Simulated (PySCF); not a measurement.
# C3H9Tl (Tl(CH3)3): the cost of one run

The runs use PySCF 2.14.0; PBE0, Tl def2-SVP with ECP60, C def2-SVP, H def2-SVP; scalar-relativistic core potentials, no spin–orbit coupling.

1 further run of the same task is left out (for a known fault of the program).

## 1. The system as given

13 atoms, charge 0, spin multiplicity 1.

Bond lengths: Tl1–C2 2.232 Å, Tl1–C6 2.232 Å, Tl1–C10 2.233 Å, C2–H3 1.090 Å, C2–H4 1.090 Å, C2–H5 1.090 Å, C6–H7 1.090 Å, C6–H8 1.090 Å, C6–H9 1.090 Å, C10–H11 1.090 Å, C10–H12 1.090 Å, C10–H13 1.090 Å. Angles: C2–Tl1–C6 120.0°, C2–Tl1–C10 120.0°, C6–Tl1–C10 120.0°, Tl1–C2–H3 109.5°, Tl1–C2–H4 109.5°, Tl1–C2–H5 109.5°, H3–C2–H4 109.5°, H3–C2–H5 109.5°, H4–C2–H5 109.5°, Tl1–C6–H7 109.5°, Tl1–C6–H8 109.5°, Tl1–C6–H9 109.5°, H7–C6–H8 109.5°, H7–C6–H9 109.5°, H8–C6–H9 109.5°, Tl1–C10–H11 109.5°, Tl1–C10–H12 109.5°, Tl1–C10–H13 109.5° and more.

Coordinates:

```
Tl    0.0000    0.0000    0.0000
C     2.2325    0.0000    0.0000
H     2.5958    0.5138   -0.8900
H     2.5958    0.5138    0.8900
H     2.5958   -1.0277    0.0000
C    -1.1162    1.9334    0.0000
H    -1.7429    1.9911   -0.8900
H    -1.7429    1.9911    0.8900
H    -0.4079    2.7619    0.0000
C    -1.1163   -1.9334    0.0000
H    -0.8529   -2.5049   -0.8900
H    -0.8529   -2.5049    0.8900
H    -2.1879   -1.7342    0.0000
```

Formal oxidation states: Tl +3.

## 2. SCF at the start, singlet

Input file run.py (the lines that set the calculation):

```python
mol = gto.M(atom='''
Tl     0.00000     0.00000     0.00000
C      2.23250     0.00000     0.00000
H      2.59580     0.51380    -0.89000
H      2.59580     0.51380     0.89000
H      2.59580    -1.02770     0.00000
C     -1.11620     1.93340     0.00000
H     -1.74290     1.99110    -0.89000
H     -1.74290     1.99110     0.89000
H     -0.40790     2.76190     0.00000
C     -1.11630    -1.93340     0.00000
H     -0.85290    -2.50490    -0.89000
H     -0.85290    -2.50490     0.89000
H     -2.18790    -1.73420     0.00000''',
    basis={'Tl': 'def2-SVP', 'C': 'def2-SVP', 'H': 'def2-SVP'},
    ecp={'Tl': 'def2-SVP'},
    charge=0, spin=0)
mf = dft.RKS(mol, xc='PBE0')
mf.grids.atom_grid = (50, 194)
mf = mf.density_fit()  # fitting sets: Tl def2-universal-JKFIT, C def2-universal-JKFIT, H def2-universal-JKFIT
mf.conv_tol = 1e-08; mf.max_cycle = 55
mf.kernel(dm0)  # dm0: free metal ions and neutral atoms
```

Command:

```console
$ OMP_NUM_THREADS=2 python run.py
```

What time and memory should one allow on 2 threads of AMD EPYC 9R14 (Zen 4), shared host?

About 3.5 s, with a peak of 0.72 GiB.
